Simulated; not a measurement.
# Hg2SeO: a single-point run

Wanted: a converged single-point run for Hg2SeO, and a check of what comes out. The structure is shown as the input types it. The cell is built on a prototype (ordering on zincblende) and needn't be the phase found in nature.

Program: an electronic-structure code. Level of theory: density functional or hybrid calculation with the settings of its input, plane waves (as first typed). These are calculated values, not measurements.

## Step 1: The starting structure

Symmetry: P-4m2, No. 115, tetragonal system. The conventional cell has a = 4.076 Å, b = 4.076 Å, c = 5.511 Å, α = 90.00°, β = 90.00°, γ = 90.00°. Around O (site symmetry -4m2) lie 4 Hg at 2.30 Å. Around Hg (site symmetry 2mm) lie 2 O at 2.30 Å and 2 Se at 2.64 Å. Se (site symmetry -4m2) is surrounded by 4 Hg at 2.64 Å.

Coordinates:

```cif
data_structure
_symmetry_space_group_name_H-M 'P-4m2'
_symmetry_Int_Tables_number 115
_cell_length_a 4.0756
_cell_length_b 4.0756
_cell_length_c 5.5109
_cell_angle_alpha 90.000
_cell_angle_beta 90.000
_cell_angle_gamma 90.000
_cell_volume 91.54
loop_
_atom_site_label
_atom_site_type_symbol
_atom_site_symmetry_multiplicity
_atom_site_Wyckoff_symbol
_atom_site_fract_x
_atom_site_fract_y
_atom_site_fract_z
_atom_site_occupancy
O1 O 1 a 0.00000 0.00000 0.00000 1
Hg1 Hg 2 g 0.00000 0.50000 0.80509 1
Se1 Se 1 c 0.50000 0.50000 0.50000 1
```

## Step 2: Running it

Input file input.yaml:

```yaml
crystal:
  lattice:
    - [4.0755802718, 0.0, 0.0]
    - [0.0, 4.0755802718, 0.0]
    - [0.0, 0.0, 5.5108812283]
  atoms:
    - { symbol: O, position: [0.0, 0.0, 0.0] }
    - { symbol: Hg, position: [0.0, 0.5, 0.8050886442] }
    - { symbol: Se, position: [0.5, 0.5, 0.5] }
    - { symbol: Hg, position: [0.5, 0.0, 0.1949113558] }
kpoints:
  mp_grid: { grid: [4, 4, 4] }
hamiltonian:
  xc: r2scan
scf:
  occupations: { method: fermi_dirac, width: 0.02 }
  n_extra_bands: 5
  max_iter: 95
output:
  forces: true
  stress: true
  eigenvalues: true
basis:
  ecutwfc: 120
```

Command:

```console
dft run input.yaml --threads 4 --pin off --max-ram 3686MiB --backend cpu --events-out ev --progress --plain --runs-dir out
```

**Question.** How will this run end, and is anything wrong with its input?

The program finished normally, with warnings (cutoff below recommended). Its log warns: «basis.ecutwfc = 120 eV is below the records' recommended 500 eV ...»

Look at the input: basis.ecutwfc is 120. The basis cutoff is far too low: the plane waves can't represent the orbitals near the cores. The potentials' recommended cutoff is 500 eV.

Run again and compare: delete basis.ecutwfc (the default then holds).

The run behind this (4 atoms in its input) took 1.5 s (wall time) on 4 threads (processor not recorded). The program was a development build.
